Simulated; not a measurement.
# MoH3: what a guessed cell relaxes into, part 3 of 4

The task: take a trial cell of MoH3 to zero force and stress.

DFT PBE, scalar-relativistic, plane waves, PAW.

**4. Spin check on a coarse mesh**

The input, input.yaml:

```yaml
crystal:
  lattice:
    - [2.9409737648, 0.0, 0.0]
    - [-1.4704868824, 2.5469579922, 0.0]
    - [0.0, 0.0, 3.7722474091]
  atoms:
    - { symbol: H, position: [0.3333333333, 0.6666666667, 0.7791658215] }
    - { symbol: H, position: [0.6666666667, 0.3333333333, 0.2208341785] }
    - { symbol: H, position: [0.0, 0.0, 0.5] }
    - { symbol: Mo, position: [0.0, 0.0, 0.0], spin: 1.0 }
basis:
  ecutwfc: 420
kpoints:
  mp_grid: { grid: [6, 6, 4] }
hamiltonian:
  xc: pbe
scf:
  occupations: { method: gaussian, width: 0.1 }
  lower_state_search: "off"
output:
  forces: true
  stress: true
  eigenvalues: true
  populations: true
magnetization:
  spin_polarized: true
```

On the command line:

```
$ dft run input.yaml --threads 1 --pin off --max-ram 2560MiB --backend cpu --events-out ev --progress --plain --runs-dir out
```

What it wrote, shortened:

```text
[...]
SCF converged after 17 iterations
Magnetization: 0.0000 μB (8.5000 up, 8.5000 down)
Absolute magnetization: 0.0000 μB (∫|ρ↑−ρ↓|, with the PAW one-centre terms)
Spin contamination: 0.0000 ħ² per cell (⟨S²⟩ above its minimum at these occupations)
[...]
--- Band table (eV; the first three rows and the last of 48) ---
  k-point 0 ↑: bands = ["-49.5621", "-23.7716", "-23.1929", "-23.1929", "1.6835", "6.1091", "9.8621", "10.5596", "10.5596", "13.0836", "13.0836", "20.5751", "21.3436"]
[...]
--- Löwdin populations: 4 sites ---
  site symbol       q [e]    m [muB]
     0      H      1.0839     0.0000
     1      H      1.0839     0.0000
     2      H      1.1601    -0.0000
     3     Mo     13.6038     0.0000
  spilling = 0.004021 (of n_electrons = 17.000000)
```

It took 1.5 s on 1 thread of AMD EPYC 9R14 (Zen 4), shared host; peak memory 0.33 GiB.

Per atom:

| atom | Löwdin electrons |
| --- | --- |
| H1 | 1.08 |
| H2 | 1.08 |
| H3 | 1.16 |
| Mo4 | 13.60 |

The same cell is solved with trial moments on Mo. The largest site moment that stays is 0.00 μB and the cell's total 0.00 μB. The workflow keeps spin only above 0.25 μB on a site, so the next run goes without spin.

**5. Relaxation on the finer mesh**

The end of the coarse run is made exact in the group found at a tolerance of 0.06 Å and reduced to its primitive cell.

The input, input.yaml:

```yaml
crystal:
  lattice:
    - [2.9409737648, 0.0, 0.0]
    - [-1.4704868824, 2.5469579922, 0.0]
    - [0.0, 0.0, 3.7722474091]
  atoms:
    - { symbol: H, position: [0.3333333333, 0.6666666667, 0.7791658215] }
    - { symbol: H, position: [0.6666666667, 0.3333333333, 0.2208341785] }
    - { symbol: H, position: [0.0, 0.0, 0.5] }
    - { symbol: Mo, position: [0.0, 0.0, 0.0] }
basis:
  ecutwfc: 420
kpoints:
  mp_grid: { grid: [18, 18, 12] }
hamiltonian:
  xc: pbe
scf:
  occupations: { method: gaussian, width: 0.1 }
output:
  forces: true
  stress: true
  eigenvalues: true
relax:
  adjacent_minimum: "off"
  f_tol: 0.01
  max_steps: 80
  cell: { stress_tol: 0.05 }
```

On the command line:

```
$ dft run input.yaml --threads 1 --pin off --max-ram 2560MiB --backend cpu --events-out ev --progress --plain --runs-dir out
```

What it wrote:

```text
Warning: RAYON_NUM_THREADS=1 ignored (pool sized by the plan → 1); use --threads N
[... 9 set-up lines as earlier in the session ...]
Crystal: 4 atoms, lattice volume = 28.256 Å³
Basis set: ecut = 420 eV, 541 PW (Γ), exchange–correlation on 40×40×54 points (8 copies of the dense FFT grid, shifted against one another)
Bands: 13, of which v1, the nominal top of the filled ones, is band 9 counted from 1 (8 counted from 0)
[... 1 set-up line as earlier in the session ...]
Space group: P-3m1 (ITA 164), of the structure as read, at distance tolerance 3.0e-5 Å
k-points: 394 of 3888
[... 8 set-up lines as earlier in the session ...]
SCF iter   1: F=—  HF=-5002.918274 eV  |F-HF|=—  |Δ(HF+E_count)|=         —  Δρ=1.35e-2  dr2=3.12e-2  ethr=1.77e-3  ⟨swp⟩=5.1  Hψ=29571  notcnv=0
preconditioner: auto → none  [metal: Δε(μ)=0.003 eV  Ē_g=8.664 eV  σ=0.100 eV  W_gap=0.02  n_scr=8 (ndim 8)  ℏωp=21.0 eV  f_vac=0.000  D(μ)=1.55/eV (n_scr^D=20)  sad-step TF]
SCF iter   2: F=—  HF=-5002.914167 eV  |F-HF|=—  |Δ(HF+E_count)|=   4.11e-3  Δρ=7.70e-3  dr2=1.19e-2  ethr=1.84e-4  ⟨swp⟩=1.0  Hψ=8274  notcnv=0
SCF iter   3: F=—  HF=-5002.911914 eV  |F-HF|=—  |Δ(HF+E_count)|=   2.25e-3  Δρ=6.20e-4  dr2=7.39e-5  ethr=7.00e-5  ⟨swp⟩=2.5  Hψ=7252  notcnv=0
SCF iter   4: F=—  HF=-5002.911912 eV  |F-HF|=—  |Δ(HF+E_count)|=   1.87e-6  Δρ=1.87e-4  dr2=7.56e-6  ethr=4.35e-7  ⟨swp⟩=2.3  Hψ=8118  notcnv=0
iter 5 did not close the SCF: its close was put off for the readings that it lacked (scf_convergence_deferred on its scf_iter line)
SCF iter   5: F=-5002.911912 eV  HF=-5002.911912 eV  |F-HF|=5.20e-8  |Δ(HF+E_count)|=   9.59e-8  Δρ=2.47e-5  dr2=5.15e-8  ethr=4.44e-8  ⟨swp⟩=2.5  Hψ=7569  notcnv=0
SCF iter   6: F=-5002.911912 eV  HF=-5002.911912 eV  |F-HF|=7.77e-10  |Δ(HF+E_count)|=   6.26e-8  Δρ=3.46e-6  dr2=2.11e-9  ethr=3.03e-10  ⟨swp⟩=3.0  Hψ=19830  notcnv=0
SCF 1 converged in 6 iterations: F = -5002.911912 eV  dr2 = 2.11e-9
relax step   1: F+E_penalty+E_count = -5002.91191194 eV  Δ(F+E_penalty+E_count) = +0.000e0 eV  max|allowed force component| = 4.516e-2 eV/Å  Δτ_max = 0.0000 Å  P = -0.679 GPa  Ω = 28.256 Å³  (6 SCF iters, dr2 threshold 1.00e-7 eV, accepted)
Crystal: 4 atoms, lattice volume = 27.650 Å³
Basis set: ecut = 420 eV, 529 PW (Γ), exchange–correlation on 40×40×54 points (8 copies of the dense FFT grid, shifted against one another)
[... 2 set-up lines as earlier in the session ...]
iter 1 solved again at ethr=1.66e-5 eV; its pass at ethr=3.10e-3 eV (dr2=2.83e-3 eV) is discarded
SCF iter   1: F=—  HF=-5002.913638 eV  |F-HF|=—  |Δ(HF+E_count)|=         —  Δρ=4.38e-3  dr2=2.69e-3  ethr=1.66e-5  ⟨swp⟩=1.2  Hψ=32626  notcnv=0
preconditioner: auto → none  [metal: Δε(μ)=0.008 eV  Ē_g=8.721 eV  σ=0.100 eV  W_gap=0.04  n_scr=8 (ndim 8)  ℏωp=21.2 eV  f_vac=0.000  D(μ)=1.67/eV (n_scr^D=20)]
SCF iter   2: F=—  HF=-5002.913505 eV  |F-HF|=—  |Δ(HF+E_count)|=   1.34e-4  Δρ=2.14e-3  dr2=5.61e-4  ethr=1.58e-5  ⟨swp⟩=1.0  Hψ=5122  notcnv=0
SCF iter   3: F=—  HF=-5002.913530 eV  |F-HF|=—  |Δ(HF+E_count)|=   2.53e-5  Δρ=1.74e-4  dr2=7.54e-6  ethr=3.30e-6  ⟨swp⟩=1.1  Hψ=5281  notcnv=0
SCF iter   4: F=—  HF=-5002.913528 eV  |F-HF|=—  |Δ(HF+E_count)|=   2.16e-6  Δρ=2.68e-5  dr2=1.14e-7  ethr=4.44e-8  ⟨swp⟩=2.4  Hψ=6915  notcnv=0
iter 5 did not close the SCF: its close was put off for the readings that it lacked (scf_convergence_deferred on its scf_iter line)
SCF iter   5: F=-5002.913528 eV  HF=-5002.913528 eV  |F-HF|=1.39e-9  |Δ(HF+E_count)|=   4.17e-8  Δρ=5.64e-6  dr2=4.29e-9  ethr=6.71e-10  ⟨swp⟩=2.3  Hψ=7176  notcnv=0
SCF iter   6: F=-5002.913528 eV  HF=-5002.913528 eV  |F-HF|=5.55e-11  |Δ(HF+E_count)|=   2.56e-9  Δρ=1.09e-6  dr2=1.76e-10  ethr=2.52e-11  ⟨swp⟩=1.7  Hψ=15328  notcnv=0
SCF 2 converged in 6 iterations: F = -5002.913528 eV  dr2 = 1.76e-10
relax step   2: F+E_penalty+E_count = -5002.91352783 eV  Δ(F+E_penalty+E_count) = -1.616e-3 eV  max|allowed force component| = 3.907e-3 eV/Å  Δτ_max = 0.0373 Å  P = +1.645 GPa  Ω = 27.650 Å³  energy of the carried Pulay correction = +9.680e-4 eV  (6 SCF iters, dr2 threshold 4.00e-7 eV, accepted)
Crystal: 4 atoms, lattice volume = 27.989 Å³
iter 1 solved again at ethr=3.81e-6 eV; its pass at ethr=3.10e-3 eV (dr2=6.47e-4 eV) is discarded
SCF iter   1: F=—  HF=-5002.914851 eV  |F-HF|=—  |Δ(HF+E_count)|=         —  Δρ=1.91e-3  dr2=6.61e-4  ethr=3.81e-6  ⟨swp⟩=2.0  Hψ=32433  notcnv=0
preconditioner: auto → none  [metal: Δε(μ)=0.005 eV  Ē_g=8.655 eV  σ=0.100 eV  W_gap=0.03  n_scr=8 (ndim 8)  ℏωp=21.1 eV  f_vac=0.000  D(μ)=1.67/eV (n_scr^D=20)]
SCF iter   2: F=—  HF=-5002.914795 eV  |F-HF|=—  |Δ(HF+E_count)|=   5.60e-5  Δρ=9.34e-4  dr2=1.32e-4  ethr=3.81e-6  ⟨swp⟩=1.0  Hψ=5152  notcnv=0
SCF iter   3: F=—  HF=-5002.914792 eV  |F-HF|=—  |Δ(HF+E_count)|=   2.60e-6  Δρ=1.12e-4  dr2=4.10e-6  ethr=7.76e-7  ⟨swp⟩=1.0  Hψ=5152  notcnv=0
iter 4 did not close the SCF: its close was put off for the readings that it lacked (scf_convergence_deferred on its scf_iter line)
SCF iter   4: F=-5002.914791 eV  HF=-5002.914791 eV  |F-HF|=1.34e-8  |Δ(HF+E_count)|=   1.18e-6  Δρ=1.66e-5  dr2=6.05e-8  ethr=2.41e-8  ⟨swp⟩=2.6  Hψ=7102  notcnv=0
iter 5 did not close the SCF: its close was put off for the readings that it lacked (scf_convergence_deferred on its scf_iter line)
SCF iter   5: F=-5002.914791 eV  HF=-5002.914791 eV  |F-HF|=1.66e-9  |Δ(HF+E_count)|=   5.02e-9  Δρ=3.78e-6  dr2=1.85e-9  ethr=3.56e-10  ⟨swp⟩=2.4  Hψ=7362  notcnv=0
SCF iter   6: F=-5002.914791 eV  HF=-5002.914791 eV  |F-HF|=0.00e0  |Δ(HF+E_count)|=   2.28e-9  Δρ=4.41e-7  dr2=3.49e-11  ethr=1.09e-11  ⟨swp⟩=1.4  Hψ=14044  notcnv=0
SCF 3 converged in 6 iterations: F = -5002.914791 eV  dr2 = 3.49e-11
relax step   3: F+E_penalty+E_count = -5002.91479097 eV  Δ(F+E_penalty+E_count) = -1.263e-3 eV  max|allowed force component| = 4.051e-3 eV/Å  Δτ_max = 0.0139 Å  P = +0.095 GPa  Ω = 27.989 Å³  energy of the carried Pulay correction = +4.245e-4 eV  (6 SCF iters, dr2 threshold 4.00e-7 eV, accepted)
Crystal: 4 atoms, lattice volume = 27.997 Å³
iter 1 solved again at ethr=1.78e-8 eV; its pass at ethr=3.10e-3 eV (dr2=3.03e-6 eV) is discarded
SCF iter   1: F=—  HF=-5002.914794 eV  |F-HF|=—  |Δ(HF+E_count)|=         —  Δρ=1.30e-4  dr2=2.99e-6  ethr=1.78e-8  ⟨swp⟩=2.0  Hψ=31292  notcnv=0
preconditioner: auto → none  [metal: Δε(μ)=0.005 eV  Ē_g=8.654 eV  σ=0.100 eV  W_gap=0.03  n_scr=8 (ndim 8)  ℏωp=21.1 eV  f_vac=0.000  D(μ)=1.67/eV (n_scr^D=20)]
SCF iter   2: F=—  HF=-5002.914794 eV  |F-HF|=—  |Δ(HF+E_count)|=   1.15e-7  Δρ=6.15e-5  dr2=6.23e-7  ethr=1.76e-8  ⟨swp⟩=1.1  Hψ=5174  notcnv=0
iter 3 did not close the SCF: its close was put off for the readings that it lacked (scf_convergence_deferred on its scf_iter line)
SCF iter   3: F=-5002.914794 eV  HF=-5002.914794 eV  |F-HF|=6.18e-9  |Δ(HF+E_count)|=   1.53e-7  Δρ=5.47e-6  dr2=9.25e-9  ethr=3.67e-9  ⟨swp⟩=1.2  Hψ=5184  notcnv=0
iter 4 did not close the SCF: its close was put off for the readings that it lacked (scf_convergence_deferred on its scf_iter line)
SCF iter   4: F=-5002.914794 eV  HF=-5002.914794 eV  |F-HF|=1.76e-10  |Δ(HF+E_count)|=   4.28e-9  Δρ=2.05e-6  dr2=7.74e-10  ethr=5.44e-11  ⟨swp⟩=2.1  Hψ=6860  notcnv=0
iter 5 did not close the SCF: its close was put off for the readings that it lacked (scf_convergence_deferred on its scf_iter line)
SCF iter   5: F=-5002.914794 eV  HF=-5002.914794 eV  |F-HF|=1.82e-11  |Δ(HF+E_count)|=  9.91e-11  Δρ=5.36e-7  dr2=4.85e-11  ethr=4.55e-12  ⟨swp⟩=2.1  Hψ=7065  notcnv=0
SCF iter   6: F=-5002.914794 eV  HF=-5002.914794 eV  |F-HF|=9.09e-13  |Δ(HF+E_count)|=  1.82e-12  Δρ=1.20e-7  dr2=3.08e-12  ethr=1.00e-12  ⟨swp⟩=1.0  Hψ=12541  notcnv=0
SCF 4 converged in 6 iterations: F = -5002.914794 eV  dr2 = 3.08e-12
relax step   4: F+E_penalty+E_count = -5002.91479373 eV  Δ(F+E_penalty+E_count) = -2.758e-6 eV  max|allowed force component| = 1.874e-3 eV/Å  Δτ_max = 0.0006 Å  P = +0.032 GPa  Ω = 27.997 Å³  energy of the carried Pulay correction = +4.109e-4 eV  (6 SCF iters, dr2 threshold 1.22e-7 eV, accepted)
Crystal: 4 atoms, lattice volume = 28.000 Å³
iter 1 solved again at ethr=9.54e-9 eV; its pass at ethr=3.10e-3 eV (dr2=1.62e-6 eV) is discarded
SCF iter   1: F=—  HF=-5002.914793 eV  |F-HF|=—  |Δ(HF+E_count)|=         —  Δρ=1.02e-4  dr2=1.60e-6  ethr=9.54e-9  ⟨swp⟩=2.0  Hψ=31294  notcnv=0
preconditioner: auto → none  [metal: Δε(μ)=0.002 eV  Ē_g=8.652 eV  σ=0.100 eV  W_gap=0.01  n_scr=8 (ndim 8)  ℏωp=21.1 eV  f_vac=0.000  D(μ)=1.67/eV (n_scr^D=20)]
SCF iter   2: F=—  HF=-5002.914793 eV  |F-HF|=—  |Δ(HF+E_count)|=   2.54e-7  Δρ=4.82e-5  dr2=3.39e-7  ethr=9.39e-9  ⟨swp⟩=1.2  Hψ=5201  notcnv=0
iter 3 did not close the SCF: its close was put off for the readings that it lacked (scf_convergence_deferred on its scf_iter line)
SCF iter   3: F=-5002.914793 eV  HF=-5002.914793 eV  |F-HF|=1.44e-9  |Δ(HF+E_count)|=   6.83e-8  Δρ=3.43e-6  dr2=2.85e-9  ethr=1.99e-9  ⟨swp⟩=1.2  Hψ=5215  notcnv=0
iter 4 did not close the SCF: its close was put off for the readings that it lacked (scf_convergence_deferred on its scf_iter line)
SCF iter   4: F=-5002.914793 eV  HF=-5002.914793 eV  |F-HF|=1.46e-11  |Δ(HF+E_count)|=   1.77e-9  Δρ=1.26e-6  dr2=2.50e-10  ethr=1.67e-11  ⟨swp⟩=2.1  Hψ=7239  notcnv=0
iter 5 did not close the SCF: its close was put off for the readings that it lacked (scf_convergence_deferred on its scf_iter line)
SCF iter   5: F=-5002.914793 eV  HF=-5002.914793 eV  |F-HF|=9.09e-12  |Δ(HF+E_count)|=  5.82e-11  Δρ=3.10e-7  dr2=7.70e-12  ethr=1.47e-12  ⟨swp⟩=2.3  Hψ=7201  notcnv=0
SCF iter   6: F=-5002.914793 eV  HF=-5002.914793 eV  |F-HF|=9.09e-13  |Δ(HF+E_count)|=  9.09e-12  Δρ=4.23e-8  dr2=4.05e-13  ethr=1.00e-12  ⟨swp⟩=1.1  Hψ=11978  notcnv=0
SCF 5 converged in 6 iterations: F = -5002.914793 eV  dr2 = 4.05e-13
relax step   5: F+E_penalty+E_count = -5002.91479343 eV  Δ(F+E_penalty+E_count) = +3.028e-7 eV  max|allowed force component| = 1.282e-4 eV/Å  Δτ_max = 0.0006 Å  P = +0.001 GPa  Ω = 28.000 Å³  energy of the carried Pulay correction = +4.067e-4 eV  (6 SCF iters, dr2 threshold 1.94e-8 eV, accepted)
[... 1 set-up line as earlier in the session ...]
iter 1 solved again at ethr=9.22e-9 eV; its pass at ethr=3.10e-3 eV (dr2=1.57e-6 eV) is discarded
SCF iter   1: F=—  HF=-5002.914384 eV  |F-HF|=—  |Δ(HF+E_count)|=         —  Δρ=9.67e-5  dr2=1.06e-7  ethr=9.22e-9  ⟨swp⟩=3.5  Hψ=44588  notcnv=0
SCF iter   2: F=—  HF=-5002.914398 eV  |F-HF|=—  |Δ(HF+E_count)|=   1.40e-5  Δρ=4.84e-5  dr2=2.54e-8  ethr=6.25e-10  ⟨swp⟩=2.3  Hψ=6873  notcnv=0
SCF iter   3: F=—  HF=-5002.914402 eV  |F-HF|=—  |Δ(HF+E_count)|=   4.50e-6  Δρ=1.47e-6  dr2=1.68e-10  ethr=1.49e-10  ⟨swp⟩=2.0  Hψ=6845  notcnv=0
iter 4 did not close the SCF: its close was put off for the readings that it lacked (scf_convergence_deferred on its scf_iter line)
SCF iter   4: F=-5002.914402 eV  HF=-5002.914402 eV  |F-HF|=2.09e-11  |Δ(HF+E_count)|=   2.35e-9  Δρ=3.29e-7  dr2=8.33e-12  ethr=1.00e-12  ⟨swp⟩=2.2  Hψ=8072  notcnv=0
iter 5 did not close the SCF: its close was put off for the readings that it lacked (scf_convergence_deferred on its scf_iter line)
SCF iter   5: F=-5002.914402 eV  HF=-5002.914402 eV  |F-HF|=9.09e-13  |Δ(HF+E_count)|=  2.00e-11  Δρ=3.89e-8  dr2=2.77e-13  ethr=1.00e-12  ⟨swp⟩=1.0  Hψ=5122  notcnv=0
iter 6 did not close the SCF: its close was put off for the readings that it lacked (scf_convergence_deferred on its scf_iter line)
SCF iter   6: F=-5002.914402 eV  HF=-5002.914402 eV  |F-HF|=2.73e-12  |Δ(HF+E_count)|=  4.55e-12  Δρ=9.16e-9  dr2=9.14e-15  ethr=1.00e-12  ⟨swp⟩=1.0  Hψ=5122  notcnv=0
iter 7 did not close the SCF: its close was put off for the readings that it lacked (scf_convergence_deferred on its scf_iter line)
SCF iter   7: F=-5002.914402 eV  HF=-5002.914402 eV  |F-HF|=9.09e-13  |Δ(HF+E_count)|=  2.73e-12  Δρ=2.88e-9  dr2=7.48e-16  ethr=1.00e-12  ⟨swp⟩=1.0  Hψ=5122  notcnv=0
SCF iter   8: F=-5002.914402 eV  HF=-5002.914402 eV  |F-HF|=9.09e-13  |Δ(HF+E_count)|=  1.82e-12  Δρ=3.86e-10  dr2=2.14e-17  ethr=1.00e-12  ⟨swp⟩=1.0  Hψ=11825  notcnv=0
SCF 6 converged in 8 iterations: F = -5002.914402 eV  dr2 = 2.14e-17
relax step   6: F+E_penalty+E_count = -5002.91440224 eV  Δ(F+E_penalty+E_count) = +3.912e-4 eV  max|allowed force component| = 2.030e-4 eV/Å  Δτ_max = 0.0000 Å  P = -0.010 GPa  Ω = 28.000 Å³  stress off target by 1.68e-2 GPa  SCF on the basis re-selected at this cell (its energy is not comparable with the rows above)  (8 SCF iters)
basis re-selected at this cell: Δ(F+E_penalty+E_count) = +3.912e-4 eV, ΔP = -0.011 GPa vs the last step (what re-selecting the basis moved, of the pressure what is left beyond the Pulay correction that the steps carried, after the strain that the cell walked since its last selection, with what the two solves' SCF thresholds leave and, on support functions, any second-order correction that the steps lacked; it is no measure of the basis error at this ecutwfc). This SCF's stress stands 1.68e-2 GPa from its target on what of the cell is left free (relax.cell.stress_tol is 5.00e-2 GPa) and its largest allowed force component is 2.03e-4 eV/Å (relax.f_tol is 1.00e-2 eV/Å): within both
SCF converged after 8 iterations
Free energy (F): -5002.914402 eV
Harris-Foulkes:  -5002.914402 eV  (|F-HF|=9.09e-13)
Internal energy: -5002.906063 eV  (E = F + TS)
E sigma→0 (E₀):  -5002.910233 eV
Entropy (-TS):   -0.008339 eV (-2.085 meV/atom)
Fermi energy:    11.861740 eV
--- Per-component energies (eV) ---
  E_band       = -169.078609
  E_kinetic    = 481.505377
  E_local      = -1237.600382  (includes V_loc(G=0)·N_el)
  E_nonlocal   = 146.273320
  E_hartree    = 425.015947
  E_xc         = -210.462985
  E_vxc        = -263.988810  (∫ρ·V_xc dr)
  E_paw        = -3202.453655  (= ΣΔE_a)
  E_vpaw       = -145.296395  (= ΣTr[D̂ρ^β])
  E_aug_tail   = -0.003612  (compensation charges beyond the density's cutoff)
  E_ewald      = -1405.180073
  E_smearing   = -0.008339  (= −TS)
  E_closure    = 0.000000  (closes the sum)
  Σ components = -5002.914402   (vs F -5002.914402, Δ=0.00e0)
--- Forces (eV/Å), atoms counted from 1 ---
  atom   1  H      0.00000000    -0.00000000    -0.00020297
  atom   2  H      0.00000000     0.00000000     0.00020297
  atom   3  H      0.00000000     0.00000000     0.00000000
  atom   4  Mo     0.00000000    -0.00000000     0.00000000
  max |Σ_I F_I| component: 1.31e-31 eV/Å
--- Stress (GPa, compression-positive) ---
       -0.016825       0.000000       0.000000
        0.000000      -0.016825       0.000000
       -0.000000       0.000000       0.003291
  P = ⅓ Tr σ = -0.0101 GPa (-0.101 kbar)
--- Band table (eV; the first three rows and the last of 394) ---
  k-point 0: bands = ["-49.3813", "-23.5573", "-23.0103", "-23.0103", "1.7723", "6.3099", "9.9356", "10.7206", "10.7206", "13.3094", "13.3094", "20.6463", "21.6269"]
  k-point 1: bands = ["-49.3811", "-23.5615", "-23.0102", "-23.0102", "1.8543", "6.2717", "9.9542", "10.7244", "10.7244", "13.2876", "13.2876", "19.8588", "22.0104"]
  k-point 2: bands = ["-49.3807", "-23.5730", "-23.0099", "-23.0099", "2.0938", "6.1397", "10.0400", "10.7349", "10.7349", "13.2290", "13.2290", "18.5556", "22.2637"]
  k-point 393: bands = ["-49.2591", "-23.5619", "-23.5619", "-23.4667", "6.1338", "6.1338", "9.9561", "10.1170", "10.1170", "12.6381", "17.6466", "17.6466", "19.4112"]
--- Relaxed structure (5 steps of the walk, 5 accepted, 1 SCFs on fresh bases) ---
  F+E_penalty+E_count = -5002.91440224 eV   max|allowed force component| = 2.030e-4 eV/Å   (the final SCF, on the basis selected at the relaxed cell)
  cell:  # Å, volume = 27.9998 Å³
    - [2.9227702067156387, -1.4877064841267548e-33, -6.269525801692594e-19]
    - [-1.4613851033578193, 2.531193248440038, 3.1347629008462476e-19]
    - [-8.041623065358287e-19, -4.770526175204105e-33, 3.784731373562399]
  atoms:
    - { symbol: H, position: [0.3333333333333333, 0.6666666666666667, 0.7726656491689066] }
    - { symbol: H, position: [0.6666666666666667, 0.33333333333333326, 0.22733435083109335] }
    - { symbol: H, position: [-7.222237291452134e-35, 1.7968852855974635e-36, 0.49999999999999994] }
    - { symbol: Mo, position: [-5.05826077913288e-35, -7.753683081687736e-36, 4.5986471401426065e-19] }
```

It took 27 s on 1 thread of AMD EPYC 9R14 (Zen 4), shared host; peak memory 0.49 GiB.

The steps of the relaxation:

```csv
step,E - E(step 1) (eV/cell),largest force component (eV/Å),pressure (GPa),volume (Å³)
1,0.0000,0.0452,-0.68,28.26
2,-0.0016,0.0039,1.64,27.65
3,-0.0029,0.0041,0.10,27.99
4,-0.0029,0.0019,0.03,28.00
5,-0.0029,0.0001,0.00,28.00
6,-0.0025,0.0002,-0.01,28.00
```

Step 1 is the start. Step 6 repeats the geometry before it on a plane-wave basis chosen anew for that cell, so its energy need not be comparable with the rows above.

|  | before | after | change |
| --- | --- | --- | --- |
| a (Å) | 2.941 | 2.923 | -0.6 % |
| b (Å) | 2.941 | 2.923 | -0.6 % |
| c (Å) | 3.772 | 3.785 | +0.3 % |
| volume (Å³/atom) | 7.06 | 7.00 | -0.9 % |
| shortest distance (Å) | 1.886 | 1.892 | +0.3 % |
| space group (0.01 Å) | P-3m1 | P-3m1 | same |

The run keeps the 12 symmetry operations of the start, so it could not have lowered the symmetry.

**6. A further run, with the input changed**

The input, input.yaml:

```yaml
crystal:
  lattice:
    - [2.9227702067, 0.0, 0.0]
    - [-1.4613851034, 2.5311932484, 0.0]
    - [0.0, 0.0, 3.7847313736]
  atoms:
    - { symbol: H, position: [0.3333333333, 0.6666666667, 0.7726656492] }
    - { symbol: H, position: [0.6666666667, 0.3333333333, 0.2273343508] }
    - { symbol: H, position: [0.0, 0.0, 0.5] }
    - { symbol: Mo, position: [0.0, 0.0, 0.0] }
basis:
  ecutwfc: 420
kpoints:
  mp_grid: { grid: [18, 18, 12] }
hamiltonian:
  xc: pbe
scf:
  occupations: { method: gaussian, width: 0.1 }
  max_iter: 100
output:
  forces: true
  eigenvalues: true
  stress: true
magnetization:
  spin_polarized: true
  initial_magnetization: 7
```

On the command line:

```
$ dft run input.yaml --threads 1 --pin off --max-ram 2560MiB --backend cpu --events-out ev --progress --plain --runs-dir out
```

What it wrote, shortened:

```text
Warning: where an SCF of this run starts from atoms to list the orders of its open shells, H (sites 0, 1, 2, from 0) starts with 1.00 μB on its 1s shell, in the place of the 1.75 μB that the deck gives it: its open shells can hold no more by Hund's first rule. To start from spheres of the [...]
Warning: RAYON_NUM_THREADS=1 ignored (pool sized by the plan → 1); use --threads N
[...]
[... 4 set-up lines as earlier in the session ...]
[...]
Crystal: 4 atoms, lattice volume = 28.000 Å³
[...]
WARN: the starting moments were not kept: the SCF closed with an absolute magnetisation of 6.0e-6 μB, where they sum to 7 μB in size (4 sites). That is at most 0.1 of that sum. Measured as dr2_m measures the in/out step, that magnetisation stands 8.2e-12 eV from none, at or under the [...]
E sigma→0 (E₀):  -5002.910233 eV
Entropy (-TS):   -0.008339 eV (-2.085 meV/atom)
Fermi energy:    11.861740 eV
[...]
--- Forces (eV/Å), atoms counted from 1 ---
  atom   1  H     -0.00000000    -0.00000000    -0.00020309
  atom   2  H      0.00000000     0.00000000     0.00020309
  atom   3  H      0.00000000    -0.00000000     0.00000000
  atom   4  Mo     0.00000000     0.00000000     0.00000000
[...]
--- Stress (GPa, compression-positive) ---
       -0.016838      -0.000000       0.000000
       -0.000000      -0.016838      -0.000000
        0.000000      -0.000000       0.003300
  P = ⅓ Tr σ = -0.0101 GPa (-0.101 kbar)
--- Band table (eV; the first three rows and the last of 788) ---
  k-point 0 ↑: bands = ["-49.3813", "-23.5573", "-23.0104", "-23.0104", "1.7723", "6.3099", "9.9356", "10.7206", "10.7206", "13.3094", "13.3094", "20.6463", "21.6269", "23.8703", "28.3078", "28.3078"]
[...]
```

Wall time 15 s (1 thread of AMD EPYC 9R14 (Zen 4), shared host); peak memory 0.58 GiB.

[end of part 3 of 4]
